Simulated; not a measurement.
# K3Ge: one candidate structure, part 4 of 4

Where does K3Ge go from the start given, NdTe3 type (Cmcm, No. 63)?

DFT PBE, scalar-relativistic, plane waves, PAW.

## (5) Relaxing again on a mesh for the new cell


input.yaml

```yaml
crystal:
  lattice:
    - [3.2502537897, -10.1736107823, 0.0]
    - [3.2502537897, 10.1736107823, 0.0]
    - [0.0, 0.0, 6.5476430393]
  atoms:
    - { symbol: K, position: [0.274556699, 0.725443301, 0.25] }
    - { symbol: K, position: [0.725443301, 0.274556699, 0.75] }
    - { symbol: K, position: [0.5849573183, 0.4150426817, 0.25] }
    - { symbol: K, position: [0.4150426817, 0.5849573183, 0.75] }
    - { symbol: K, position: [0.0655129023, 0.9344870977, 0.75] }
    - { symbol: K, position: [0.9344870977, 0.0655129023, 0.25] }
    - { symbol: Ge, position: [0.1126720937, 0.8873279063, 0.25] }
    - { symbol: Ge, position: [0.8873279063, 0.1126720937, 0.75] }
basis:
  ecutwfc: 420
kpoints:
  mp_grid: { grid: [6, 6, 6] }
hamiltonian:
  xc: pbe
scf:
  occupations: { method: gaussian, width: 0.1 }
output:
  forces: true
  stress: true
  eigenvalues: true
relax:
  adjacent_minimum: "off"
  f_tol: 0.01
  max_steps: 80
  cell: { stress_tol: 0.05 }
```

On the command line:

```bash
$ dft run input.yaml --threads 1 --pin off --max-ram 2560MiB --backend cpu --events-out ev --progress --plain --runs-dir out
```

The program printed:

```text
Warning: RAYON_NUM_THREADS=1 ignored (pool sized by the plan → 1); use --threads N
Engine: dft, x86_64-unknown-linux-gnu
Pseudopotentials: kind: paw
Pseudopotential: K, paw, valence charge 9, recommended cutoff 420 eV (normal), K.paw
Pseudopotential: Ge, paw, valence charge 14, recommended cutoff 420 eV (normal), Ge.paw
Functional definition: PBE
  parameter kappa = 0.804
  parameter beta = 0.06672455060314922
  exchange = pbe_x(kappa = kappa, mu = beta*pi^2/3)
  correlation = pbe_c(beta = beta)
Crystal: 8 atoms, lattice volume = 433.019 Å³
Basis set: ecut = 420 eV, 8449 PW (Γ), exchange–correlation on 144×144×90 points (8 copies of the dense FFT grid, shifted against one another)
Bands: 50, of which v1, the nominal top of the filled ones, is band 41 counted from 1 (40 counted from 0)
Symmetry: 8 space group operations
Space group: Cmcm (ITA 63), of the structure as read, at distance tolerance 7.6e-5 Å
k-points: 52 of 216
Non-local potential: K, projectors of the file, l = 0: 3, l = 1: 2, l = 2: 2
Non-local potential: Ge, projectors of the file, l = 0: 2, l = 1: 2, l = 2: 3, l = 3: 1
PAW form: soft (Blöchl's): semilocal exchange-correlation on the pseudo side does not see the compensation charge
PAW one-centre angular grid: K, 110 points (default); XC on 64 Gauss nodes
PAW one-centre angular grid: Ge, 590 points (default); XC on 64 Gauss nodes
Initial density: superposition of atomic densities (neutral atoms: chi_scale 0, normalization atom), corrected by the library's trained network
Initial wavefunctions: pseudopotential atomic-orbital guess
Functional: x = pbe(κ = 0.804, μ = 0.2195149727645171), c = pbe(β = 0.06672455060314922)
SCF iter   1: F=—  HF=-17815.382263 eV  |F-HF|=—  |Δ(HF+E_count)|=         —  Δρ=1.53e-3  dr2=3.41e-2  ethr=1.77e-3  ⟨swp⟩=9.3  Hψ=11153  notcnv=0
preconditioner: auto → LDOS  [metal: Δε(μ)=0.001 eV  Ē_g=2.279 eV  σ=0.100 eV  W_gap=0.00  n_scr=64 (ndim 8)  ℏωp=5.6 eV  f_vac=0.061  D(μ)=14.43/eV (n_scr^D=108)  β→1.0]
SCF iter   2: F=—  HF=-17815.378737 eV  |F-HF|=—  |Δ(HF+E_count)|=   3.53e-3  Δρ=1.01e-3  dr2=5.55e-3  ethr=4.15e-5  ⟨swp⟩=2.0  Hψ=4033  notcnv=0  defer=2
SCF iter   3: F=—  HF=-17815.378845 eV  |F-HF|=—  |Δ(HF+E_count)|=   1.07e-4  Δρ=4.03e-4  dr2=2.04e-3  ethr=6.76e-6  ⟨swp⟩=2.0  Hψ=4165  notcnv=0  defer=2
SCF iter   4: F=—  HF=-17815.378864 eV  |F-HF|=—  |Δ(HF+E_count)|=   1.96e-5  Δρ=2.57e-4  dr2=5.50e-4  ethr=2.49e-6  ⟨swp⟩=2.0  Hψ=4266  notcnv=0  defer=2
SCF iter   5: F=—  HF=-17815.378818 eV  |F-HF|=—  |Δ(HF+E_count)|=   4.65e-5  Δρ=9.26e-5  dr2=8.99e-5  ethr=6.70e-7  ⟨swp⟩=2.0  Hψ=4284  notcnv=0  defer=2
SCF iter   6: F=—  HF=-17815.378859 eV  |F-HF|=—  |Δ(HF+E_count)|=   4.15e-5  Δρ=4.25e-5  dr2=1.07e-5  ethr=1.10e-7  ⟨swp⟩=2.0  Hψ=4308  notcnv=0  defer=2
SCF iter   7: F=—  HF=-17815.378867 eV  |F-HF|=—  |Δ(HF+E_count)|=   7.65e-6  Δρ=1.56e-5  dr2=2.49e-6  ethr=1.31e-8  ⟨swp⟩=2.0  Hψ=4306  notcnv=0  defer=2
SCF iter   8: F=—  HF=-17815.378866 eV  |F-HF|=—  |Δ(HF+E_count)|=   3.64e-7  Δρ=4.87e-6  dr2=3.32e-7  ethr=3.04e-9  ⟨swp⟩=2.0  Hψ=4284  notcnv=0  defer=2
SCF iter   9: F=-17815.378867 eV  HF=-17815.378867 eV  |F-HF|=6.91e-10  |Δ(HF+E_count)|=   7.39e-8  Δρ=2.42e-6  dr2=6.01e-8  ethr=1.22e-10  ⟨swp⟩=12.0  Hψ=10629  notcnv=0
SCF 1 converged in 9 iterations: F = -17815.378867 eV  dr2 = 6.01e-8
relax step   1: F+E_penalty+E_count = -17815.37886656 eV  Δ(F+E_penalty+E_count) = +0.000e0 eV  max|allowed force component| = 4.778e-3 eV/Å  Δτ_max = 0.0000 Å  P = -0.007 GPa  Ω = 433.019 Å³  (9 SCF iters, dr2 threshold 1.00e-7 eV, accepted)
Initial density: handed on by an earlier stage of this run
Initial wavefunctions: pseudopotential atomic-orbital guess (no wavefunctions were taken with the density)
iter 1 solved again at ethr=3.00e-8 eV; its pass at ethr=3.10e-3 eV (dr2=2.46e-5 eV) is discarded
SCF iter   1: F=—  HF=-17815.378856 eV  |F-HF|=—  |Δ(HF+E_count)|=         —  Δρ=2.55e-6  dr2=6.45e-8  ethr=3.00e-8  ⟨swp⟩=4.0  Hψ=18278  notcnv=0
preconditioner: auto → LDOS  [metal: Δε(μ)=0.002 eV  Ē_g=2.287 eV  σ=0.100 eV  W_gap=0.01  n_scr=64 (ndim 8)  ℏωp=5.6 eV  f_vac=0.061  D(μ)=14.79/eV (n_scr^D=110)  β→1.0]
SCF iter   2: F=—  HF=-17815.378867 eV  |F-HF|=—  |Δ(HF+E_count)|=   1.03e-5  Δρ=1.62e-6  dr2=2.17e-8  ethr=7.87e-11  ⟨swp⟩=2.4  Hψ=4819  notcnv=0
SCF iter   3: F=—  HF=-17815.378867 eV  |F-HF|=—  |Δ(HF+E_count)|=   9.01e-9  Δρ=1.38e-6  dr2=1.41e-8  ethr=2.65e-11  ⟨swp⟩=2.0  Hψ=4433  notcnv=0
SCF iter   4: F=—  HF=-17815.378867 eV  |F-HF|=—  |Δ(HF+E_count)|=   1.06e-9  Δρ=3.13e-7  dr2=5.26e-10  ethr=1.72e-11  ⟨swp⟩=2.0  Hψ=4441  notcnv=0
SCF iter   5: F=—  HF=-17815.378867 eV  |F-HF|=—  |Δ(HF+E_count)|=  2.29e-10  Δρ=1.33e-7  dr2=1.15e-10  ethr=1.00e-12  ⟨swp⟩=2.0  Hψ=4424  notcnv=0
SCF iter   6: F=-17815.378867 eV  HF=-17815.378867 eV  |F-HF|=1.82e-11  |Δ(HF+E_count)|=  1.53e-10  Δρ=7.44e-8  dr2=2.85e-11  ethr=1.00e-12  ⟨swp⟩=7.7  Hψ=9480  notcnv=0
SCF 2 converged in 6 iterations: F = -17815.378867 eV  dr2 = 2.85e-11
relax step   2: F+E_penalty+E_count = -17815.37886659 eV  Δ(F+E_penalty+E_count) = -3.209e-8 eV  max|allowed force component| = 4.753e-3 eV/Å  Δτ_max = 0.0000 Å  P = -0.007 GPa  Ω = 433.019 Å³  stress off target by 3.28e-2 GPa  SCF on the basis re-selected at this cell (its energy is not comparable with the rows above)  (6 SCF iters)
basis re-selected at this cell: Δ(F+E_penalty+E_count) = -3.209e-8 eV, ΔP = -0.000 GPa vs the last step (what re-selecting the basis moved, of the pressure what is left beyond the Pulay correction that the steps carried, after the strain that the cell walked since its last selection, with what the two solves' SCF thresholds leave and, on support functions, any second-order correction that the steps lacked; it is no measure of the basis error at this ecutwfc). This SCF's stress stands 3.28e-2 GPa from its target on what of the cell is left free (relax.cell.stress_tol is 5.00e-2 GPa) and its largest allowed force component is 4.75e-3 eV/Å (relax.f_tol is 1.00e-2 eV/Å): within both
SCF converged after 6 iterations
Free energy (F): -17815.378867 eV
Harris-Foulkes:  -17815.378867 eV  (|F-HF|=1.82e-11)
Internal energy: -17815.304893 eV  (E = F + TS)
E sigma→0 (E₀):  -17815.341880 eV
Entropy (-TS):   -0.073973 eV (-9.247 meV/atom)
Fermi energy:    2.310663 eV
--- Per-component energies (eV) ---
  E_band       = -1225.145947
  E_kinetic    = 1736.804396
  E_local      = -10799.248006  (includes V_loc(G=0)·N_el)
  E_nonlocal   = 908.471318
  E_hartree    = 4413.074924
  E_xc         = -954.442258
  E_vxc        = -1108.095664  (∫ρ·V_xc dr)
  E_paw        = -8725.248794  (= ΣΔE_a)
  E_vpaw       = -789.228215  (= ΣTr[D̂ρ^β])
  E_aug_tail   = 0.000611  (compensation charges beyond the density's cutoff)
  E_ewald      = -4394.717083
  E_smearing   = -0.073973  (= −TS)
  E_closure    = 0.000000  (closes the sum)
  Σ components = -17815.378867   (vs F -17815.378867, Δ=0.00e0)
--- Forces (eV/Å), atoms counted from 1 ---
  atom   1  K      0.00000000     0.00038591     0.00000000
  atom   2  K      0.00000000    -0.00038591     0.00000000
  atom   3  K      0.00000000    -0.00475278     0.00000000
  atom   4  K      0.00000000     0.00475278     0.00000000
  atom   5  K      0.00000000    -0.00267389     0.00000000
  atom   6  K      0.00000000     0.00267389     0.00000000
  atom   7  Ge     0.00000000    -0.00135585     0.00000000
  atom   8  Ge     0.00000000     0.00135585     0.00000000
  max |Σ_I F_I| component: 8.67e-19 eV/Å
--- Stress (GPa, compression-positive) ---
       -0.032815       0.000000       0.000000
        0.000000       0.015516       0.000000
        0.000000       0.000000      -0.004642
  P = ⅓ Tr σ = -0.0073 GPa (-0.073 kbar)
--- Band table (eV; the first three rows and the last of 52) ---
  k-point 0: bands = ["-29.3407", "-29.3384", "-28.9320", "-28.9309", "-28.5951", "-28.5895", "-21.4438", "-21.4438", "-21.4387", "-21.4387", "-21.4245", "-21.4244", "-21.4211", "-21.4210", "-21.4207", "-21.4207", "-12.8607", "-12.8499", "-12.8330", "-12.8227", "-12.8049", "-12.7997", "-12.4973", "-12.4862", "-12.4830", "-12.4687", "-12.3662", "-12.3559", "-12.1698", "-12.1649", "-12.0968", "-12.0823", "-12.0657", "-12.0235", "-4.7573", "-4.6649", "1.3605", "1.7300", "2.2933", "2.3344", "2.3511", "2.4246", "2.4301", "2.9865", "3.9108", "4.2503", "4.9359", "5.0811", "5.3609", "5.6033"]
  k-point 1: bands = ["-29.3405", "-29.3385", "-28.9320", "-28.9310", "-28.5947", "-28.5899", "-21.4438", "-21.4438", "-21.4387", "-21.4387", "-21.4244", "-21.4244", "-21.4211", "-21.4211", "-21.4207", "-21.4207", "-12.8592", "-12.8480", "-12.8354", "-12.8245", "-12.8046", "-12.7999", "-12.4969", "-12.4884", "-12.4802", "-12.4690", "-12.3649", "-12.3561", "-12.1700", "-12.1657", "-12.0982", "-12.0914", "-12.0562", "-12.0254", "-4.7344", "-4.6545", "1.4400", "1.6030", "1.9743", "2.3288", "2.3599", "2.4245", "2.5729", "3.2925", "3.9671", "4.2704", "4.6111", "5.0947", "5.1423", "5.4510"]
  k-point 2: bands = ["-29.3401", "-29.3390", "-28.9318", "-28.9312", "-28.5936", "-28.5909", "-21.4439", "-21.4439", "-21.4387", "-21.4387", "-21.4244", "-21.4244", "-21.4211", "-21.4211", "-21.4207", "-21.4207", "-12.8548", "-12.8430", "-12.8412", "-12.8294", "-12.8038", "-12.8009", "-12.4957", "-12.4914", "-12.4761", "-12.4701", "-12.3620", "-12.3568", "-12.1702", "-12.1678", "-12.1017", "-12.1010", "-12.0444", "-12.0300", "-4.6836", "-4.6376", "1.4153", "1.5855", "1.6590", "2.2052", "2.3819", "2.4204", "2.9280", "3.7745", "4.0407", "4.0702", "4.2004", "4.9183", "4.9817", "5.0637"]
  k-point 51: bands = ["-29.3395", "-29.3395", "-28.9315", "-28.9315", "-28.5923", "-28.5923", "-21.4439", "-21.4439", "-21.4387", "-21.4387", "-21.4244", "-21.4244", "-21.4211", "-21.4211", "-21.4207", "-21.4207", "-12.8483", "-12.8483", "-12.8362", "-12.8362", "-12.8023", "-12.8023", "-12.4945", "-12.4945", "-12.4719", "-12.4719", "-12.3588", "-12.3588", "-12.1696", "-12.1696", "-12.1043", "-12.1043", "-12.0358", "-12.0358", "-4.6426", "-4.6426", "1.2095", "1.2095", "2.3530", "2.3530", "2.4058", "2.4058", "3.1193", "3.1193", "3.9147", "3.9147", "4.9710", "4.9710", "5.1774", "5.1774"]
--- Relaxed structure (1 steps of the walk, 1 accepted, 1 SCFs on fresh bases) ---
  F+E_penalty+E_count = -17815.37886659 eV   max|allowed force component| = 4.753e-3 eV/Å   (the final SCF, on the basis selected at the relaxed cell)
  cell:  # Å, volume = 433.0194 Å³
    - [3.2502537897, -10.1736107823, 0.0]
    - [3.2502537897, 10.1736107823, 0.0]
    - [0.0, 0.0, 6.5476430393]
  atoms:
    - { symbol: K, position: [0.2745566989999999, 0.7254433009999999, 0.24999999999999997] }
    - { symbol: K, position: [0.7254433009999999, 0.2745566989999999, 0.7499999999999999] }
    - { symbol: K, position: [0.5849573183, 0.41504268169999997, 0.24999999999999997] }
    - { symbol: K, position: [0.41504268169999997, 0.5849573183, 0.7499999999999999] }
    - { symbol: K, position: [0.06551290229999995, 0.9344870976999999, 0.7499999999999999] }
    - { symbol: K, position: [0.9344870976999999, 0.06551290229999995, 0.24999999999999997] }
    - { symbol: Ge, position: [0.11267209369999992, 0.8873279062999999, 0.24999999999999997] }
    - { symbol: Ge, position: [0.8873279062999999, 0.11267209369999992, 0.7499999999999999] }
```

It took 81 s on 1 thread of Intel Xeon Platinum 8559C (Emerald Rapids), shared host; peak memory 1.1 GiB.

Step by step:

| step | E - E(step 1) (eV/cell) | largest force component (eV/Å) | pressure (GPa) | volume (Å³) |
| --- | --- | --- | --- | --- |
| 1 | 0.0000 | 0.0048 | -0.01 | 433.02 |
| 2 | 0.0000 | 0.0048 | -0.01 | 433.02 |

Step 1 is the start. Step 2 repeats the geometry before it on a plane-wave basis chosen anew for that cell, so its energy need not be comparable with the rows above.

Lengths and angles in the start's conventional setting:

|  | before | after | change |
| --- | --- | --- | --- |
| a (Å) | 6.501 | 6.501 | 0.0 % |
| b (Å) | 20.347 | 20.347 | 0.0 % |
| c (Å) | 6.548 | 6.548 | 0.0 % |
| volume (Å³/atom) | 54.13 | 54.13 | 0.0 % |
| shortest distance (Å) | 3.294 | 3.294 | 0.0 % |
| space group (0.01 Å) | Cmcm | Cmcm | same |

Forces and stress were held to the start's 8 operations: a distortion of lower symmetry was not tested.

## (6) Changed: ecutwfc 550 eV, pseudopotentials.kind nc, pseudopotentials.accuracy standard

input.yaml: that of step 5 with these lines changed.

```diff
@@ -15,3 +15,3 @@
 basis:
-  ecutwfc: 420
+  ecutwfc: "550 eV"
 kpoints:
@@ -20,2 +20,3 @@
   xc: pbe
+  pseudopotentials: { kind: nc, accuracy: standard }
 scf:
@@ -24,8 +25,3 @@
   forces: true
+  eigenvalues: true
   stress: true
-  eigenvalues: true
-relax:
-  adjacent_minimum: "off"
-  f_tol: 0.01
-  max_steps: 80
-  cell: { stress_tol: 0.05 }
```

On the command line:

```bash
$ dft run input.yaml --threads 1 --pin off --max-ram 2560MiB --backend cpu --events-out ev --progress --plain --runs-dir out
```

The program printed (excerpt; [...] marks lines left out):

```text
Warning: basis.ecutwfc = 550 eV is below the records' recommended 1061.244064 eV, and the density's cutoff is lower with it unless basis.ecutrho_ratio is high enough to keep the records' density cutoff: compare with a run at a higher cutoff
Warning: RAYON_NUM_THREADS=1 ignored (pool sized by the plan → 1); use --threads N
[...]
Pseudopotentials: kind: nc
Pseudopotential: K, nc, valence charge 9, recommended cutoff 1006.821291 eV (normal), K.nc.paw (PseudoDojo's, or run here from an input of PseudoDojo's; its table is named by hamiltonian.pseudopotentials.accuracy)
[...]
  atom   2  K      0.00000000    -0.02614878     0.00000000
  atom   3  K      0.00000000    -0.00837456     0.00000000
  atom   4  K      0.00000000     0.00837456     0.00000000
  atom   5  K      0.00000000    -0.00974572     0.00000000
  atom   6  K      0.00000000     0.00974572     0.00000000
  atom   7  Ge     0.00000000     0.01185650     0.00000000
  atom   8  Ge     0.00000000    -0.01185650     0.00000000
[...]
--- Stress (GPa, compression-positive) ---
       -0.180264       0.000000       0.000000
        0.000000      -0.124921       0.000000
        0.000000       0.000000      -0.184193
  P = ⅓ Tr σ = -0.1631 GPa (-1.631 kbar)
--- Band table (eV; the first three rows and the last of 52) ---
[...]
```

Wall time 64 s (1 thread of Intel Xeon Platinum 8559C (Emerald Rapids), shared host); peak memory 1.3 GiB.

| run | ending | energy change | pressure (GPa) | gap (eV) | force (eV/Å) | cycles | time |
| --- | --- | --- | --- | --- | --- | --- | --- |
| step 5 | converged | - | 0.0 | 0.00 | 0.00 | - | 81 s |
| variant | converged | not comparable | -0.2 | 0.00 | 0.03 | 12 | 64 s |

Total energies don't compare across a change of potentials; the largest force goes from 0.00 to 0.03 eV/Å. The cutoff changed too. The cutoff is under what these potentials recommend, as the log warns, so basis error is mixed in.

## (7) Results

This closing draws on all 4 parts. Changes of volume or cell count from the first structure of part 1.

Formation energies count from the elements, computed with the same settings in runs not shown here.

```
                          quantity                                                                       value
               cell (conventional)  a = 6.501 Å, b = 20.347 Å, c = 6.548 Å, α = 90.00°, β = 90.00°, γ = 90.00°
                       space group                                                               Cmcm (No. 63)
                            volume                                                               54.13 Å³/atom
                   gap on the mesh                                                                none (metal)
formation energy from the elements                                                              +0.166 eV/atom
```

**Reading.** The space group stayed Cmcm, and from the first guess the volume went from 38.83 to 54.13 Å³/atom. The formation energy of +0.17 eV/atom is positive, so the elements lie lower than this structure; another structure of the compound can lie lower.
